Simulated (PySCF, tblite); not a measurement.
# C₆H₁₁FGeO₂: geometry, infrared bands and NMR shifts

Wanted: the infrared bands and NMR shifts of C₆H₁₁FGeO₂ (`CO[C@@]1(F)C[C@]12C[C@H]2[O][GeH3]`), by calculation.

The runs use tblite 0.8.0 and PySCF 2.14.0, with density-fitted response routines of our own; the level of theory stands in each step. All values are computed, except where a source is named. Atoms count from 0, in the outputs and in this text.

## 1. The starting structure

21 atoms, charge 0, multiplicity 1; geometry from: force field or distance geometry start.

Bonds of the start (Å): C0–O1 1.40, O1–C2 1.42, C2–F3 1.38, C2–C4 1.47, C4–C5 1.56, C5–C6 1.56, C6–C7 1.48, C7–O8 1.40, O8–Ge9 1.79, C5–C2 1.56, C7–C5 1.57, C0–H10 1.12, C0–H11 1.11, C0–H12 1.12, C4–H13 1.11, C4–H14 1.11, C6–H15 1.12, C6–H16 1.10, C7–H17 1.11, Ge9–H18 1.55, Ge9–H19 1.55, Ge9–H20 1.55.

## 2. Optimising the geometry with GFN2-xTB

What the job is given:

```
{"job": {"kind": "relax", "xc": "GFN2-xTB", "basis": "xTB"}, "charge": 0, "multiplicity": 1}
C     -2.542300     1.031800     1.102200
O     -2.505000    -0.367000     1.054800
C     -1.139400    -0.765800     1.096000
F     -0.467500    -0.598300     2.285800
C     -0.943000    -2.110100     0.534900
C     -0.443600    -0.881800    -0.291400
C      1.054300    -1.270100    -0.488300
C      0.742500     0.122700    -0.101300
O      0.812000     1.016000    -1.178000
Ge     2.450300     1.739600    -1.152600
H     -3.616800     1.349000     1.075800
H     -2.049700     1.478100     0.218800
H     -2.110200     1.430500     2.053700
H     -0.232800    -2.727800     1.125900
H     -1.861400    -2.564100     0.106800
H      1.614400    -1.783900     0.339800
H      1.357400    -1.392600    -1.543100
H      1.083100     0.445500     0.900700
H      2.650400     2.555200     0.155400
H      3.524600     0.618100    -1.230100
H      2.613800     2.692000    -2.370400
```

Run with:

```sh
$ OMP_NUM_THREADS=1 python probes_run.py task.json out
```

One launch serves the whole session: the jobs run in the order shown.

What it wrote:

```text
step      E/eV     max force
  0    -899.94436    3.207
  1    -900.39938    1.357
  2    -900.60212    0.869
  3    -900.67186    0.591
  4    -900.76226    0.517
  5    -900.80125    0.465
  6    -900.83483    0.377
  7    -900.85963    0.405
  8    -900.89328    0.461
  9    -900.92890    0.512
 10    -900.97261    0.570
 11    -901.03600    0.696
 12    -901.14097    0.875
 13    -901.28713    1.056
 14    -901.49281    1.234
 15    -901.67356    0.878
 16    -901.76729    0.893
 17    -901.87328    0.818
 18    -901.97351    0.771
 19    -902.18092    0.954
 20    -902.30802    0.998
 21    -902.43119    0.782
 22    -902.51407    0.599
 23    -902.58246    0.512
 24    -902.65727    0.995
 25    -902.72205    1.068
 26    -902.81070    0.638
 27    -902.88113    0.536
 28    -902.92438    0.460
 29    -902.96378    0.454
 30    -903.00729    0.457
 31    -903.04412    0.500
 32    -903.07528    0.558
 33    -903.10709    0.440
 34    -903.13531    0.447
 35    -903.15578    0.424
 36    -903.17339    0.408
 37    -903.19427    0.480
 38    -903.22091    0.419
 39    -903.24704    0.316
 40    -903.26707    0.250
 41    -903.28038    0.306
 42    -903.29712    0.362
 43    -903.31150    0.291
 44    -903.32646    0.304
 45    -903.34155    0.283
 46    -903.35961    0.345
 47    -903.37941    0.334
 48    -903.39577    0.288
 49    -903.40824    0.319
 50    -903.41903    0.278
 51    -903.42959    0.249
 52    -903.43925    0.236
 53    -903.44782    0.202
 54    -903.45520    0.192
 55    -903.46170    0.184
 56    -903.46748    0.206
 57    -903.47189    0.146
 58    -903.47455    0.130
 59    -903.47616    0.086
 60    -903.47735    0.080
 61    -903.47833    0.078
 62    -903.47916    0.068
 63    -903.47999    0.067
 64    -903.48105    0.095
 65    -903.48212    0.100
 66    -903.48323    0.066
 67    -903.48416    0.060
 68    -903.48502    0.078
 69    -903.48599    0.120
 70    -903.48729    0.136
 71    -903.48894    0.103
 72    -903.49085    0.102
 73    -903.49286    0.099
 74    -903.49511    0.142
 75    -903.49771    0.160
 76    -903.50038    0.133
 77    -903.50287    0.147
 78    -903.50535    0.148
 79    -903.50787    0.150
 80    -903.51101    0.123
 81    -903.51459    0.144
 82    -903.52037    0.176
 83    -903.52437    0.171
 84    -903.53105    0.357
 85    -903.53830    0.286
 86    -903.54802    0.206
 87    -903.55664    0.478
 88    -903.56043    0.181
 89    -903.56606    0.122
 90    -903.57263    0.382
 91    -903.57831    0.215
 92    -903.58715    0.146
 93    -903.59053    0.117
 94    -903.59283    0.115
 95    -903.59562    0.123
 96    -903.59995    0.164
 97    -903.60222    0.138
 98    -903.60437    0.100
 99    -903.60743    0.090
100    -903.60874    0.083
101    -903.61083    0.068
102    -903.61192    0.069
103    -903.61279    0.062
104    -903.61339    0.058
105    -903.61407    0.074
106    -903.61475    0.057
107    -903.61531    0.058
108    -903.61571    0.038
109    -903.61599    0.031
110    -903.61622    0.040
111    -903.61649    0.040
112    -903.61685    0.041
113    -903.61738    0.053
114    -903.61802    0.053
115    -903.61862    0.042
116    -903.61908    0.045
117    -903.61944    0.041
118    -903.61979    0.042
119    -903.62012    0.043
120    -903.62040    0.037
121    -903.62067    0.034
122    -903.62097    0.039
123    -903.62125    0.028
124    -903.62144    0.041
125    -903.62157    0.030
126    -903.62173    0.034
127    -903.62201    0.042
128    -903.62243    0.054
129    -903.62298    0.060
130    -903.62356    0.056
131    -903.62410    0.051
132    -903.62453    0.042
133    -903.62482    0.058
134    -903.62518    0.043
135    -903.62552    0.051
136    -903.62594    0.051
137    -903.62625    0.042
138    -903.62655    0.036
139    -903.62680    0.026
140    -903.62706    0.031
141    -903.62731    0.031
142    -903.62752    0.029
143    -903.62767    0.025
144    -903.62776    0.022
145    -903.62782    0.021
146    -903.62788    0.016
147    -903.62793    0.018
148    -903.62797    0.014
149    -903.62801    0.017
150    -903.62805    0.012
151    -903.62808    0.012
152    -903.62810    0.013
153    -903.62813    0.015
154    -903.62817    0.017
155    -903.62821    0.018
156    -903.62826    0.020
157    -903.62834    0.021
158    -903.62843    0.024
159    -903.62857    0.029
160    -903.62874    0.033
161    -903.62894    0.030
162    -903.62915    0.035
163    -903.62934    0.031
164    -903.62953    0.035
165    -903.62970    0.027
166    -903.62993    0.031
167    -903.63014    0.035
168    -903.63039    0.043
169    -903.63068    0.036
170    -903.63099    0.036
171    -903.63122    0.036
172    -903.63142    0.029
173    -903.63164    0.030
174    -903.63197    0.051
175    -903.63231    0.049
176    -903.63262    0.059
177    -903.63287    0.034
178    -903.63301    0.021
179    -903.63308    0.019
180    -903.63315    0.016
181    -903.63321    0.015
182    -903.63327    0.015
183    -903.63333    0.016
184    -903.63339    0.019
185    -903.63345    0.020
186    -903.63352    0.017
187    -903.63360    0.014
188    -903.63368    0.018
189    -903.63375    0.019
190    -903.63381    0.038
191    -903.63399    0.025
192    -903.63428    0.040
193    -903.63452    0.095
194    -903.63452    0.105
195    -903.63622    0.056
196    -903.63376    0.262
197    -903.63755    0.048
198    -903.63864    0.029
199    -903.64090    0.157
200    -903.64395    0.122
201    -903.64791    0.261
202    -903.65830    0.156
203    -903.66423    0.272
204    -903.67437    0.256
205    -903.67591    0.381
206    -903.67946    0.283
207    -903.68395    0.155
208    -903.68798    0.120
209    -903.68952    0.126
210    -903.69141    0.089
211    -903.69292    0.081
212    -903.69424    0.081
213    -903.69583    0.107
214    -903.69826    0.121
215    -903.69997    0.118
216    -903.70158    0.100
217    -903.70362    0.083
218    -903.70443    0.097
219    -903.70542    0.088
220    -903.70657    0.084
221    -903.70793    0.088
222    -903.70919    0.084
223    -903.71059    0.105
224    -903.71217    0.102
225    -903.71388    0.088
226    -903.71546    0.099
227    -903.71703    0.082
228    -903.71824    0.055
229    -903.71888    0.040
230    -903.71925    0.041
231    -903.71967    0.051
232    -903.71998    0.040
233    -903.72021    0.032
234    -903.72036    0.029
235    -903.72052    0.025
236    -903.72069    0.028
237    -903.72085    0.031
238    -903.72100    0.027
239    -903.72117    0.026
240    -903.72135    0.032
241    -903.72152    0.032
242    -903.72167    0.035
243    -903.72182    0.026
244    -903.72198    0.026
245    -903.72213    0.026
246    -903.72225    0.021
247    -903.72234    0.019
248    -903.72240    0.016
249    -903.72246    0.018
250    -903.72251    0.018
251    -903.72255    0.015
252    -903.72258    0.014
253    -903.72263    0.013
254    -903.72267    0.014
255    -903.72271    0.014
256    -903.72274    0.014
257    -903.72278    0.013
258    -903.72282    0.015
259    -903.72287    0.015
260    -903.72291    0.016
261    -903.72295    0.015
262    -903.72299    0.019
263    -903.72303    0.017
264    -903.72308    0.016
265    -903.72312    0.017
266    -903.72316    0.016
267    -903.72320    0.018
268    -903.72324    0.013
269    -903.72328    0.014
270    -903.72333    0.016
271    -903.72338    0.016
272    -903.72342    0.017
273    -903.72345    0.011
274    -903.72347    0.009
```

The steps of the relaxation: (not every step is listed)

```
step  energy from step 0 (eV)  largest force (eV/Å)
   0                   0.0000                3.2069
   1                  -0.4550                1.3570
   2                  -0.6578                0.8689
   3                  -0.7275                0.5910
   4                  -0.8179                0.5172
   5                  -0.8569                0.4649
   6                  -0.8905                0.3773
   7                  -0.9153                0.4053
   8                  -0.9489                0.4612
  34                  -3.1910                0.4471
  60                  -3.5330                0.0798
  86                  -3.6037                0.2058
 112                  -3.6725                0.0414
 138                  -3.6822                0.0360
 164                  -3.6852                0.0351
 190                  -3.6895                0.0379
 216                  -3.7572                0.1002
 242                  -3.7773                0.0347
 268                  -3.7789                0.0135
 269                  -3.7789                0.0139
 270                  -3.7790                0.0164
 271                  -3.7790                0.0157
 272                  -3.7791                0.0166
 273                  -3.7791                0.0109
 274                  -3.7791                0.0095
```

Close pairs (by a distance rule), those that changed most:

```
   bond  before (Å)  after (Å)  change (Å)
  C5–C7       1.566      1.483      -0.083
  C2–C5       1.556      1.477      -0.079
  C5–C6       1.560      1.486      -0.074
  C4–C5       1.562      1.493      -0.069
Ge9–H20       1.555      1.486      -0.069
  O1–C2       1.423      1.358      -0.065
Ge9–H19       1.555      1.502      -0.053
Ge9–H18       1.554      1.505      -0.049
```

The end geometry stands in the next job.

## 3. Infrared spectrum with GFN2-xTB

What the job is given:

```
{"job": {"kind": "ir", "xc": "GFN2-xTB", "basis": "xTB"}, "charge": 0, "multiplicity": 1}
C     -2.615717     0.439413     1.907864
O     -2.387418    -0.393272     0.777043
C     -1.178800    -1.012682     0.765302
F     -1.088147    -1.965885     1.767695
C     -0.515238    -1.358431    -0.538407
C      0.094012    -0.362304     0.392472
C      1.444682    -0.127625     0.966284
C      0.702080     0.984405     0.267029
O      1.086154     1.475989    -0.963691
Ge     2.158114     0.752145    -2.146351
H     -3.627800     0.819193     1.794733
H     -1.906187     1.270781     1.931026
H     -2.537111    -0.135144     2.834279
H     -0.062417    -2.335987    -0.624660
H     -0.992787    -0.994528    -1.437359
H      1.556451    -0.086590     2.040125
H      2.286515    -0.566236     0.444640
H      0.307987     1.793242     0.876759
H      3.567230     0.746388    -1.617652
H      1.730839    -0.647175    -2.485197
H      1.968635     1.721247    -3.256609
```

What it wrote:

```text
mode    cm-1     km/mol
  1      54.4      0.74
  2      66.5      2.63
  3      89.5      1.77
  4      97.0      2.96
  5     132.3      0.24
  6     146.5      2.79
  7     166.2      7.30
  8     184.1      5.41
  9     282.6      4.73
 10     293.4      5.52
 11     363.5      4.29
 12     437.5      5.50
 13     465.4      8.20
 14     492.4     91.84
 15     515.5     15.19
 16     567.6      9.79
 17     581.7    106.52
 18     633.2     96.15
 19     695.3      8.66
 20     755.4    273.19
 21     763.2     26.43
 22     798.4    175.93
 23     828.6    157.39
 24     859.4     14.37
 25     862.7     53.79
 26     915.4     53.58
 27     954.1      4.12
 28    1007.4     20.87
 29    1028.2     30.37
 30    1041.4     24.05
 31    1054.3     12.98
 32    1060.3     24.76
 33    1077.8     30.62
 34    1101.8     83.20
 35    1124.3      1.62
 36    1126.2      4.36
 37    1170.5     80.67
 38    1194.8    130.62
 39    1274.3     85.35
 40    1322.4     47.76
 41    1392.6      1.44
 42    1395.6      1.74
 43    1420.7     16.24
 44    1460.4      6.18
 45    1471.7      6.22
 46    1592.8    105.87
 47    1930.6    127.35
 48    1989.8    480.65
 49    2114.7    362.78
 50    2953.0     31.45
 51    2966.6     21.62
 52    2989.5     41.15
 53    3037.9     34.59
 54    3041.9     10.03
 55    3064.9      7.46
 56    3079.0     19.90
 57    3082.2      8.95
```

The strongest bands and the atoms that carry them (share of the mass-weighted mode):

```
cm⁻¹  km/mol                         atoms
 582   106.5   H18 32 %, H19 20 %, O8 12 %
 755   273.2  H20 36 %, H19 34 %, H18 20 %
 798   175.9  H20 55 %, H18 22 %, H19 20 %
 829   157.4            H18 52 %, H19 42 %
1195   130.6    C7 25 %, H17 20 %, O8 18 %
1931   127.3            H18 65 %, H19 29 %
1990   480.6            H19 66 %, H18 32 %
2115   362.8                      H20 93 %
```

## 4. NMR shieldings: PBE0/pcSseg-1

Same as in step 3 but for these lines:

```diff
@@ -1,2 +1,2 @@
-{"job": {"kind": "ir", "xc": "GFN2-xTB", "basis": "xTB"}, "charge": 0, "multiplicity": 1}
+{"job": {"kind": "nmr", "xc": "PBE0", "basis": "pcSseg-1"}, "charge": 0, "multiplicity": 1}
 C     -2.615717     0.439413     1.907864
```

Level: GIAO PBE0/pcSseg-1 NMR shielding, non-relativistic, gas phase.

What it wrote:

```text
coarse grid: 81352 points
cycle   1  E = -2561.1990956911  dE =  1.107e+00  |g| = 1.260e+00  |ddm| = 4.291e+00
cycle   2  E = -2560.9443400628  dE =  2.548e-01  |g| = 1.720e+00  |ddm| = 1.991e+00
cycle   3  E = -2561.3788865723  dE = -4.345e-01  |g| = 2.857e-01  |ddm| = 1.486e+00
cycle   4  E = -2561.3928314375  dE = -1.394e-02  |g| = 8.409e-02  |ddm| = 2.916e-01
cycle   5  E = -2561.3939210991  dE = -1.090e-03  |g| = 1.703e-02  |ddm| = 7.551e-02
cycle   6  E = -2561.3939641469  dE = -4.305e-05  |g| = 6.410e-03  |ddm| = 1.570e-02
cycle   7  E = -2561.3939701859  dE = -6.039e-06  |g| = 9.038e-04  |ddm| = 4.688e-03
final grid: 173400 points
cycle   8  E = -2561.3939618508  dE = -1.400e-08  |g| = 1.147e-03  |ddm| = 3.162e-03
cycle   9  E = -2561.3939615915  dE =  2.593e-07  |g| = 1.611e-03  |ddm| = 2.470e-03
cycle  10  E = -2561.3939621254  dE = -5.339e-07  |g| = 1.190e-04  |ddm| = 1.424e-03
cycle  11  E = -2561.3939621280  dE = -2.563e-09  |g| = 2.605e-05  |ddm| = 1.095e-04
cycle  12  E = -2561.3939621281  dE = -1.073e-10  |g| = 7.191e-06  |ddm| = 2.673e-05
converged SCF energy = -2561.3939621281

GIAO shielding tensors (ppm)
atom      isotropic    diamagn.    paramagn.     s11        s22        s33       span
  0 C      130.568     245.123    -114.555     98.309    109.603    183.792     85.483
  1 O      260.198     395.891    -135.693    177.825    285.528    317.240    139.415
  2 C       77.322     250.174    -172.852     45.455     58.260    128.251     82.797
  3 F      339.577     475.500    -135.923    213.004    378.017    427.710    214.706
  4 C      165.784     251.887     -86.103    141.925    162.933    192.493     50.568
  5 C      164.061     257.717     -93.656    107.548    183.264    201.371     93.823
  6 C      171.570     256.500     -84.930    148.979    163.458    202.274     53.295
  7 C      127.960     243.610    -115.650     83.577    108.024    192.279    108.702
  8 O      329.989     402.039     -72.050    296.884    329.257    363.825     66.941
  9 Ge    1429.617    2756.477   -1326.860   1306.465   1347.485   1634.901    328.436
 10 H       28.039      27.922       0.116     23.956     25.426     34.734     10.778
 11 H       28.359      31.610      -3.251     22.810     28.785     33.482     10.672
 12 H       27.865      28.537      -0.672     23.757     25.705     34.134     10.376
 13 H       30.196      31.388      -1.192     25.945     26.984     37.660     11.715
 14 H       30.238      32.564      -2.326     26.540     27.327     36.847     10.306
 15 H       30.480      32.569      -2.090     24.615     27.122     39.702     15.087
 16 H       30.810      33.498      -2.688     24.714     30.051     37.665     12.951
 17 H       27.186      31.471      -4.285     20.142     27.290     34.125     13.984
 18 H       26.879      28.492      -1.613     20.013     22.672     37.952     17.939
 19 H       26.833      29.838      -3.006     18.759     25.488     36.251     17.492
 20 H       27.175      28.668      -1.492     19.901     22.476     39.149     19.248
```

Wall time 1.9 min (1 thread of Arm Neoverse N1, shared host); peak memory 1.2 GiB.

The references, computed at this level on geometries of the same kind, shield at (ppm): 1H TMS 31.72, 13C TMS 186.9, 19F CFCl3 170.9, 17O H2O 336.1, 73Ge GeMe4 1331. Their shielding less the atom's gives the shift. The references are single molecules in the gas phase, so shifts against H2O, NH3, PH3, H3PO4 or CFCl3 are not on the usual liquid scales and can be off by tens of ppm. Atoms listed in one row are averaged.

```
        atoms                                   environment  σ (ppm)  δ (ppm)
           C2  three-membered-ring carbon bearing a halogen     77.3    109.6
           C7                    three-membered-ring carbon    128.0     59.0
           C0                     methyl carbon bonded to O    130.6     56.4
           C5                    three-membered-ring carbon    164.1     22.9
           C4                    three-membered-ring carbon    165.8     21.1
           C6                    three-membered-ring carbon    171.6     15.4
H18, H19, H20           hydrogen on a germanium bonded to O    26.96     4.75
          H17      hydrogen on a three-membered-ring carbon    27.19     4.53
H10, H11, H12       hydrogen on a methyl carbon bonded to O    28.09     3.63
          H13      hydrogen on a three-membered-ring carbon    30.20     1.52
          H14      hydrogen on a three-membered-ring carbon    30.24     1.48
          H15      hydrogen on a three-membered-ring carbon    30.48     1.24
          H16      hydrogen on a three-membered-ring carbon    30.81     0.91
           O1                                  ether oxygen    260.2     75.9
           O8                        oxygen bonded to C, Ge    330.0      6.1
           F3                     fluorine on an sp3 carbon    339.6   -168.6
          Ge9                    germanium bonded to O, 3 H     1430      -99
```

Charges from the same density, by scheme (e):

```
atoms  Mulliken    IAO  Hirshfeld  ESP fit
   C0     -0.03  -0.21      -0.04    -0.20
   O1     -0.48  -0.36      -0.13    -0.32
   C2      0.43   0.47       0.15     0.42
   F3     -0.32  -0.33      -0.12    -0.24
   C4     -0.12  -0.31      -0.10    -0.50
   C5     -0.32  -0.09      -0.04     0.13
   C6     -0.15  -0.31      -0.10    -0.44
   C7      0.21   0.09       0.03     0.19
   O8     -0.70  -0.60      -0.24    -0.46
  Ge9      0.51   0.73       0.39     0.47
```

Mayer bond orders: C0–O1 0.89, O1–C2 1.05, C2–F3 0.90, C2–C4 1.00, C4–C5 0.87, C5–C6 0.87, C6–C7 0.97, C7–O8 0.94, O8–Ge9 0.80, C5–C2 0.86, C7–C5 0.86.

Ring of atoms C2, C4, C5: NICS(0) -32.9, NICS(1) -5.6, NICS(1)zz -12.4 ppm (means of both faces).

In rings of three or four atoms NICS is ruled by the nearby σ bonds, so it says little on aromaticity.

Ring of atoms C5, C6, C7: NICS(0) -36.1, NICS(1) -6.8, NICS(1)zz -19.0 ppm (means of both faces).

In rings of three or four atoms NICS is ruled by the nearby σ bonds, so it says little on aromaticity.

## 5. Results

| quantity | value |
| --- | --- |
| strongest single infrared mode (GFN2-xTB) | 1990 cm⁻¹, 481 km/mol |
| zero-point energy (GFN2-xTB) | 95.2 kcal/mol |
| 13C shifts against TMS (PBE0/pcSseg-1) | 109.6, 59.0, 56.4, 22.9, 21.1, 15.4 ppm |
| 1H shifts against TMS (PBE0/pcSseg-1, means over atoms taken as alike) | 4.75, 4.53, 3.63, 1.52, 1.48, 1.24, 0.91 ppm |
| 17O shifts against H2O (PBE0/pcSseg-1) | 75.9, 6.1 ppm |
| 19F shifts against CFCl3 (PBE0/pcSseg-1) | -168.6 ppm |
| 73Ge shifts against GeMe4 (PBE0/pcSseg-1) | -99 ppm |

**Reading.** Over 274 steps the energy fell by 3.779 eV; of the close pairs, C5–C7 changed most, 1.566 to 1.483 Å. No mode is imaginary among the 57: a minimum at this level. The strongest single mode, at 1990 cm⁻¹, moves mainly H19. GFN2-xTB is a fitted tight-binding method: band positions and strengths are rough. Its intensities can rank the bands wrongly. At PBE0/pcSseg-1: Shielding is most anisotropic at Ge9 (span 328 ppm, paramagnetic term -1327 ppm). Spin-orbit coupling is left out, which matters for shieldings and couplings at and beside the heavy atoms.
